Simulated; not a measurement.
# Cs3Bi2: the cost of one run

Computed with an electronic-structure code (DFT PBE, scalar-relativistic, plane waves, PAW, unless a step's input says otherwise).

## Step 1: The system as given

It takes space group P-3m1 (No. 164, trigonal). The conventional cell has a = 6.204 Å, b = 6.204 Å, c = 7.491 Å, α = 90.00°, β = 90.00°, γ = 120.00°. Cs (site symmetry -3m) has 6 Bi at 3.73 Å as nearest neighbours. Cs (site symmetry 3m) has 5 Bi at 3.65 to 4.00 Å and 3 Cs at 4.04 Å as nearest neighbours. Bi (site symmetry 3m) is surrounded by 8 Cs at 3.65 to 4.00 Å and 3 Bi at 4.14 Å.

As a file:

```
Cs Bi
1.0
     6.20409    0.00000    0.00000
    -3.10204    5.37290    0.00000
     0.00000    0.00000    7.49086
Cs Bi
3 2
Cartesian
  0.0000 0.0000 0.0000
  0.0000 3.5819 4.6818
  3.1020 1.7910 2.8091
  0.0000 3.5819 1.0337
  3.1020 1.7910 6.4571
```

(A quick probe on a coarse mesh, which set the mesh and smearing, is not shown.)

## Step 3: Coarse relaxation

Contents of input.yaml:

```yaml
crystal:
  lattice:
    - [6.2040868651, 0.0, 0.0]
    - [-3.1020434326, 5.3728968325, 0.0]
    - [0.0, 0.0, 7.490862748]
  atoms:
    - { symbol: Cs, position: [0.0, 0.0, 0.0] }
    - { symbol: Cs, position: [0.3333333333, 0.6666666667, 0.625] }
    - { symbol: Cs, position: [0.6666666667, 0.3333333333, 0.375] }
    - { symbol: Bi, position: [0.3333333333, 0.6666666667, 0.138] }
    - { symbol: Bi, position: [0.6666666667, 0.3333333333, 0.862] }
basis:
  ecutwfc: 420
kpoints:
  mp_grid: { grid: [3, 3, 2] }
hamiltonian:
  xc: pbe
scf:
  occupations: { method: gaussian, width: 0.1 }
  lower_state_search: "off"
output:
  forces: true
  stress: true
  eigenvalues: true
relax:
  adjacent_minimum: "off"
  f_tol: 0.04
  max_steps: 70
  cell: { stress_tol: 0.4 }
```

Run with:

```console
$ dft run input.yaml --threads 1 --pin off --max-ram 2560MiB --backend cpu --events-out ev --progress --plain --runs-dir out
```

**Question.** How long does this run take on 1 thread of Arm Neoverse V2, shared host, and how much memory does it need?

About 39 s, with a peak of 0.5 GiB.
